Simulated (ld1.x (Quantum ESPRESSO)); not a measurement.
# Mg: generating and testing a PAW potential, part 2 of 2

Task: generate the file, and judge it by its errors in other configurations, its logarithmic derivatives, its ghosts and its cutoff.

ld1.x (Quantum ESPRESSO) 7.5; PBEsol, scalar-relativistic. The steps go on from the part before.

### Step 3. Transferability test

File Mg.test.in:

```
 &input
   title='Mg', zed=12., rel=1, dft='PBESOL', iswitch=2,
   config='[Ne] 3s2 3p0 3d-2'
 /
 &test
   file_pseudo='Mg.UPF', nconf=8,
   configts(1)='2s2 2p6 3s2 3p0',
   configts(2)='2s2 2p6 3s1 3p0',
   configts(3)='2s2 2p6 3s0 3p0',
   configts(4)='2s2 2p6 3s1.5 3p0',
   configts(5)='2s2 2p6 3s0 3p1',
   configts(6)='2s2 2p5 3s2 3p0',
   configts(7)='2s2 2p6 3s1 3p1',
   configts(8)='2s2 2p6 3s0 3p2'
 /
```

Launch:

```bash
$ ld1.x < Mg.test.in > Mg.test.out
```

Mg.test.out, the pseudopotential blocks, each with the warnings that came before it:

```text
     ---------------------- Testing the pseudopotential ----------------------

     Mg
     scalar relativistic calculation

     atomic number is 12.00   valence charge is 10.00
     dft =SLA  PW   PSX  PSC   lsd =0 sic =0 latt =0  beta=0.20 tr2=1.0E-14
     mesh =1129 r(mesh) = 100.99726 xmin = -7.00 dx = 0.01250

     n l     nl             e AE (Ry)        e PS (Ry)    De AE-PS (Ry)
     1 0     2S   1( 2.00)       -5.85000       -5.84993       -0.00007
     2 1     2P   1( 6.00)       -3.42144       -3.42136       -0.00007
     2 0     3S   1( 2.00)       -0.34392       -0.34391       -0.00001
     3 1     3P   1( 0.00)       -0.09594       -0.09594       -0.00000

     eps = 1.8E-15  iter =  8

     Etot =    -399.681241 Ry,    -199.840621 Ha,   -5437.940313 eV
     Etotps =  -140.396845 Ry,     -70.198422 Ha,   -1910.196386 eV

     Ekin =     130.785225 Ry,      65.392613 Ha,    1779.423643 eV
     Encl =    -338.038304 Ry,    -169.019152 Ha,   -4599.245423 eV
     Ehrt =      98.615914 Ry,      49.307957 Ha,    1341.737856 eV
     Ecxc =     -31.759680 Ry,     -15.879840 Ha,    -432.112462 eV
     (Ecc =      -0.013005 Ry,      -0.006503 Ha,      -0.176946 eV)

     ---------------------- End of pseudopotential test ----------------------

     ---------------------- Testing the pseudopotential ----------------------

     Mg
     scalar relativistic calculation

     atomic number is 12.00   valence charge is 10.00
     dft =SLA  PW   PSX  PSC   lsd =0 sic =0 latt =0  beta=0.20 tr2=1.0E-14
     mesh =1129 r(mesh) = 100.99726 xmin = -7.00 dx = 0.01250

     n l     nl             e AE (Ry)        e PS (Ry)    De AE-PS (Ry)
     1 0     2S   1( 2.00)       -6.51610       -6.51181       -0.00429
     2 1     2P   1( 6.00)       -4.08671       -4.08189       -0.00482
     2 0     3S   1( 1.00)       -0.83126       -0.83084       -0.00042
     3 1     3P   1( 0.00)       -0.51525       -0.51563        0.00038

     eps = 6.3E-15  iter = 11

     Etot =    -399.099104 Ry,    -199.549552 Ha,   -5430.019939 eV
     Etotps =  -139.814875 Ry,     -69.907438 Ha,   -1902.278287 eV
     dEtot_ae =       0.582137 Ry
     dEtot_ps =       0.581970 Ry,   Delta E=       0.000167 Ry

     Ekin =     130.160106 Ry,      65.080053 Ha,    1770.918455 eV
     Encl =    -331.075898 Ry,    -165.537949 Ha,   -4504.517072 eV
     Ehrt =      92.490396 Ry,      46.245198 Ha,    1258.395944 eV
     Ecxc =     -31.389479 Ry,     -15.694739 Ha,    -427.075615 eV
     (Ecc =      -0.013005 Ry,      -0.006503 Ha,      -0.176946 eV)

     ---------------------- End of pseudopotential test ----------------------

     ---------------------- Testing the pseudopotential ----------------------

     Mg
     scalar relativistic calculation

     atomic number is 12.00   valence charge is 10.00
     dft =SLA  PW   PSX  PSC   lsd =0 sic =0 latt =0  beta=0.20 tr2=1.0E-14
     mesh =1129 r(mesh) = 100.99726 xmin = -7.00 dx = 0.01250

     n l     nl             e AE (Ry)        e PS (Ry)    De AE-PS (Ry)
     1 0     2S   1( 2.00)       -7.32461       -7.31987       -0.00474
     2 1     2P   1( 6.00)       -4.89325       -4.88741       -0.00583  !
     2 0     3S   1( 0.00)       -1.32584       -1.32670        0.00086
     3 1     3P   1( 0.00)       -0.93494       -0.93731        0.00237

     eps = 7.3E-16  iter = 11

     Etot =    -398.010118 Ry,    -199.005059 Ha,   -5415.203532 eV
     Etotps =  -138.726152 Ry,     -69.363076 Ha,   -1887.465452 eV
     dEtot_ae =       1.671123 Ry
     dEtot_ps =       1.670693 Ry,   Delta E=       0.000430 Ry

     Ekin =     128.954675 Ry,      64.477338 Ha,    1754.517740 eV
     Encl =    -322.340939 Ry,    -161.170469 Ha,   -4385.671895 eV
     Ehrt =      85.677176 Ry,      42.838588 Ha,    1165.697360 eV
     Ecxc =     -31.017064 Ry,     -15.508532 Ha,    -422.008657 eV
     (Ecc =      -0.013005 Ry,      -0.006503 Ha,      -0.176946 eV)

     ---------------------- End of pseudopotential test ----------------------

     ---------------------- Testing the pseudopotential ----------------------

     Mg
     scalar relativistic calculation

     atomic number is 12.00   valence charge is 10.00
     dft =SLA  PW   PSX  PSC   lsd =0 sic =0 latt =0  beta=0.20 tr2=1.0E-14
     mesh =1129 r(mesh) = 100.99726 xmin = -7.00 dx = 0.01250

     n l     nl             e AE (Ry)        e PS (Ry)    De AE-PS (Ry)
     1 0     2S   1( 2.00)       -6.16301       -6.16101       -0.00200
     2 1     2P   1( 6.00)       -3.73412       -3.73189       -0.00223
     2 0     3S   1( 1.50)       -0.57941       -0.57923       -0.00017
     3 1     3P   1( 0.00)       -0.29523       -0.29536        0.00013

     eps = 5.2E-15  iter = 13

     Etot =    -399.451277 Ry,    -199.725638 Ha,   -5434.811491 eV
     Etotps =  -140.166909 Ry,     -70.083454 Ha,   -1907.067946 eV
     dEtot_ae =       0.229964 Ry
     dEtot_ps =       0.229936 Ry,   Delta E=       0.000028 Ry

     Ekin =     130.541059 Ry,      65.270529 Ha,    1776.101582 eV
     Encl =    -334.792392 Ry,    -167.396196 Ha,   -4555.082550 eV
     Ehrt =      95.664620 Ry,      47.832310 Ha,    1301.583469 eV
     Ecxc =     -31.580195 Ry,     -15.790098 Ha,    -429.670447 eV
     (Ecc =      -0.013005 Ry,      -0.006503 Ha,      -0.176946 eV)

     ---------------------- End of pseudopotential test ----------------------

     ---------------------- Testing the pseudopotential ----------------------

     Mg
     scalar relativistic calculation

     atomic number is 12.00   valence charge is 10.00
     dft =SLA  PW   PSX  PSC   lsd =0 sic =0 latt =0  beta=0.20 tr2=1.0E-14
     mesh =1129 r(mesh) = 100.99726 xmin = -7.00 dx = 0.01250

     n l     nl             e AE (Ry)        e PS (Ry)    De AE-PS (Ry)
     1 0     2S   1( 2.00)       -6.65123       -6.63660       -0.01463  !
     2 1     2P   1( 6.00)       -4.22024       -4.20256       -0.01767  !
     2 0     3S   1( 0.00)       -0.88680       -0.88517       -0.00164
     3 1     3P   1( 1.00)       -0.56924       -0.57023        0.00100

     eps = 9.7E-15  iter = 17

     Etot =    -398.782360 Ry,    -199.391180 Ha,   -5425.710413 eV
     Etotps =  -139.499950 Ry,     -69.749975 Ha,   -1897.993507 eV
     dEtot_ae =       0.898881 Ry
     dEtot_ps =       0.896895 Ry,   Delta E=       0.001986 Ry

     Ekin =     129.612115 Ry,      64.806057 Ha,    1763.462659 eV
     Encl =    -329.239841 Ry,    -164.619920 Ha,   -4479.536235 eV
     Ehrt =      91.443941 Ry,      45.721971 Ha,    1244.158205 eV
     Ecxc =     -31.316165 Ry,     -15.658083 Ha,    -426.078136 eV
     (Ecc =      -0.013005 Ry,      -0.006503 Ha,      -0.176946 eV)

     ---------------------- End of pseudopotential test ----------------------

     BEWARE! Errors in PS-KS equations
     Warning: n=1, l=0 expected 0 nodes, found 1
     Warning: n=2, l=0 expected 1 nodes, found 2
     Warning: n=2, l=1 expected 0 nodes, found 1
     ---------------------- Testing the pseudopotential ----------------------

     Mg
     scalar relativistic calculation

     atomic number is 12.00   valence charge is 10.00
     dft =SLA  PW   PSX  PSC   lsd =0 sic =0 latt =0  beta=0.20 tr2=1.0E-14
     mesh =1129 r(mesh) = 100.99726 xmin = -7.00 dx = 0.01250

     n l     nl             e AE (Ry)        e PS (Ry)    De AE-PS (Ry)
     1 0     2S   1( 2.00)       -7.62589      -10.21853        2.59264  !
     2 1     2P   1( 5.00)       -5.22638       -5.22638        0.00000
     2 0     3S   1( 2.00)       -1.04136       -1.07886        0.03750  !
     3 1     3P   1( 0.00)       -0.65865       -0.65865        0.00000

     eps = 8.2E-24  iter =  6

     Etot =    -395.384873 Ry,    -197.692436 Ha,   -5379.485244 eV
     Etotps =   -62.363499 Ry,     -31.181749 Ha,    -848.498623 eV
     dEtot_ae =       4.296368 Ry
     dEtot_ps =      78.033346 Ry,   Delta E=     -73.736978 Ry

     Ekin =     -48.726665 Ry,     -24.363333 Ha,    -662.960053 eV
     Encl =       0.000000 Ry,       0.000000 Ha,       0.000000 eV
     Ehrt =       0.000000 Ry,       0.000000 Ha,       0.000000 eV
     Ecxc =     -13.636833 Ry,      -6.818417 Ha,    -185.538570 eV
     (Ecc =      -0.013005 Ry,      -0.006503 Ha,      -0.176946 eV)

     ---------------------- End of pseudopotential test ----------------------

     ---------------------- Testing the pseudopotential ----------------------

     Mg
     scalar relativistic calculation

     atomic number is 12.00   valence charge is 10.00
     dft =SLA  PW   PSX  PSC   lsd =0 sic =0 latt =0  beta=0.20 tr2=1.0E-14
     mesh =1129 r(mesh) = 100.99726 xmin = -7.00 dx = 0.01250

     n l     nl             e AE (Ry)        e PS (Ry)    De AE-PS (Ry)
     1 0     2S   1( 2.00)       -6.00295       -5.99418       -0.00877  !
     2 1     2P   1( 6.00)       -3.57327       -3.56300       -0.01027  !
     2 0     3S   1( 1.00)       -0.41340       -0.41242       -0.00098
     3 1     3P   1( 1.00)       -0.15111       -0.15138        0.00027

     eps = 2.8E-15  iter = 17

     Etot =    -399.425888 Ry,    -199.712944 Ha,   -5434.466055 eV
     Etotps =  -140.142080 Ry,     -70.071040 Ha,   -1906.730129 eV
     dEtot_ae =       0.255353 Ry
     dEtot_ps =       0.254765 Ry,   Delta E=       0.000588 Ry

     Ekin =     130.374397 Ry,      65.187198 Ha,    1773.834031 eV
     Encl =    -336.170549 Ry,    -168.085275 Ha,   -4573.833329 eV
     Ehrt =      97.319838 Ry,      48.659919 Ha,    1324.103847 eV
     Ecxc =     -31.665765 Ry,     -15.832882 Ha,    -430.834679 eV
     (Ecc =      -0.013005 Ry,      -0.006503 Ha,      -0.176946 eV)

     ---------------------- End of pseudopotential test ----------------------

     ---------------------- Testing the pseudopotential ----------------------

     Mg
     scalar relativistic calculation

     atomic number is 12.00   valence charge is 10.00
     dft =SLA  PW   PSX  PSC   lsd =0 sic =0 latt =0  beta=0.20 tr2=1.0E-14
     mesh =1129 r(mesh) = 100.99726 xmin = -7.00 dx = 0.01250

     n l     nl             e AE (Ry)        e PS (Ry)    De AE-PS (Ry)
     1 0     2S   1( 2.00)       -6.14092       -6.12307       -0.01786  !
     2 1     2P   1( 6.00)       -3.70995       -3.68837       -0.02158  !
     2 0     3S   1( 0.00)       -0.46815       -0.46570       -0.00245
     3 1     3P   1( 2.00)       -0.19383       -0.19393        0.00010

     eps = 4.6E-15  iter = 19

     Etot =    -399.157493 Ry,    -199.578747 Ha,   -5430.814358 eV
     Etotps =  -139.875602 Ry,     -69.937801 Ha,   -1903.104514 eV
     dEtot_ae =       0.523748 Ry
     dEtot_ps =       0.521243 Ry,   Delta E=       0.002505 Ry

     Ekin =     129.940880 Ry,      64.970440 Ha,    1767.935741 eV
     Encl =    -334.418564 Ry,    -167.209282 Ha,   -4549.996357 eV
     Ehrt =      96.200473 Ry,      48.100237 Ha,    1308.874120 eV
     Ecxc =     -31.598391 Ry,     -15.799196 Ha,    -429.918017 eV
     (Ecc =      -0.013005 Ry,      -0.006503 Ha,      -0.176946 eV)

     ---------------------- End of pseudopotential test ----------------------
```

1 test gave no usable energy difference (2s2 2p5 3s2 3p0).

Energies count from the reference configuration 2s2 2p6 3s2 3p0; the error is all-electron less pseudo. The frozen-core shift comes from a second all-electron run, not shown, with the core orbitals held at their reference shape; it is that run's ΔE less the relaxed one.

| valence configuration | charge | ΔE all-electron (eV) | error AE − PS (meV) | frozen-core shift (meV) |
| --- | --- | --- | --- | --- |
| 2s2 2p6 3s1 3p0 | +1 | 7.920 | +2.3 | 0.0 |
| 2s2 2p6 3s0 3p0 | +2 | 22.737 | +5.9 | 0.0 |
| 2s2 2p6 3s1.5 3p0 | +0.5 | 3.129 | +0.4 | 0.0 |
| 2s2 2p6 3s0 3p1 | +1 | 12.230 | +27 | 0.0 |
| 2s2 2p6 3s1 3p1 | 0 | 3.474 | +8.0 | 0.0 |
| 2s2 2p6 3s0 3p2 | 0 | 7.126 | +34 | 0.0 |

### Step 4. Logarithmic derivatives

Taken from the files of the generation run. The phase is arctan(r·u′/u) with u = r·R, unwrapped, with energies in Ry. A pole is an energy at which the radial function vanishes at the test radius. The pseudo phase is shifted by a multiple of π to meet the all-electron one at the reference energy. Levels narrower than the energy grid can be missing from the poles. Left out: s, where the overlap operator is not positive , so their phases aren't trusted. The last column is the largest difference on the grid between −1 and +1 Ry.

| channel | radius (bohr) | reference (Ry) | poles AE | poles PS | window around the reference with phases within 0.05 rad (Ry) | largest difference near zero (rad) |
| --- | --- | --- | --- | --- | --- | --- |
| p | 1.79 | -0.10 | -3.26 | -3.26 | below 1.7 | 0.005 |
| d | 1.79 | 0.15 | none | none | the whole range | 0.000 |

Phases (rad) along the scan:

```
E (Ry)    p AE    p PS    d AE    d PS
 -8.00   1.362   1.360   1.383   1.383
 -7.52   1.354   1.352   1.378   1.378
 -7.04   1.345   1.343   1.372   1.372
 -6.56   1.334   1.333   1.366   1.366
 -6.08   1.321   1.320   1.359   1.359
 -5.60   1.305   1.303   1.352   1.352
 -5.12   1.283   1.281   1.343   1.343
 -4.64   1.249   1.247   1.334   1.334
 -4.16   1.178   1.176   1.323   1.323
 -3.68   0.748   0.744   1.311   1.311
 -3.20  -1.619  -1.619   1.297   1.297
 -2.72  -1.777  -1.778   1.281   1.281
 -2.24  -1.838  -1.839   1.261   1.261
 -1.76  -1.885  -1.885   1.237   1.237
 -1.28  -1.932  -1.933   1.208   1.208
 -0.80  -1.988  -1.989   1.170   1.170
 -0.32  -2.061  -2.061   1.120   1.120
  0.16  -2.164  -2.164   1.050   1.050
  0.64  -2.323  -2.325   0.946   0.946
  1.12  -2.586  -2.598   0.778   0.778
  1.60  -3.018  -3.057   0.485   0.485
  2.08  -3.555  -3.623  -0.011  -0.011
  2.56  -3.970  -4.041  -0.582  -0.582
  3.04  -4.221  -4.285  -0.974  -0.974
  3.52  -4.373  -4.433  -1.197  -1.196
  4.00  -4.472  -4.530  -1.331  -1.330
  4.48  -4.541  -4.600  -1.420  -1.419
  4.96  -4.593  -4.654  -1.484  -1.483
```

### Step 5. Plane-wave convergence, by spherical Bessel functions

This step uses the generator's waves and projectors in a separate script. Basis: spherical Bessel functions vanishing at 20 bohr, q² up to the cutoff; potential fixed at the reference.

No cutoffs are read. The overlap operator is not positive in s (lowest eigenvalue -0.897), so the test is not defined there. The ghost test is not conclusive.

### Step 6. Outcome

What follows sums up all 2 parts.

| quantity | value |
| --- | --- |
| cutoffs | not determined |
| bound ghosts | not determined |
| largest test error (AE − PS) | +34 meV, for 2s2 2p6 3s0 3p2 (1 test unsolved) |
| largest phase difference near zero energy, channels read | 0.005 rad |
| lowest eigenvalue of the overlap (Bessel basis) | -0.897 (s) |

What this shows: The overlap operator is not positive definite in s, so a plane-wave run would break down once the basis is large enough. The worst unpolarised test, 2s2 2p6 3s0 3p2, is off by 34 meV on 7.1 eV; by total energies transferability rates as fair where solved. Freezing the core alone would shift it much less, so the error comes from the pseudisation. Of the tests 1 gave no usable energy difference, which is a warning in itself. No cutoffs are read. Ghosts could not be judged. Near zero energy the phases of the channels with partial waves that could be evaluated agree within 0.005 rad. These are tests on the free atom; a crystal test is still owed.

Run time: the run behind this took 2.2 s of wall time on one thread of Arm Neoverse V2. The machine was shared, so the time is rough.
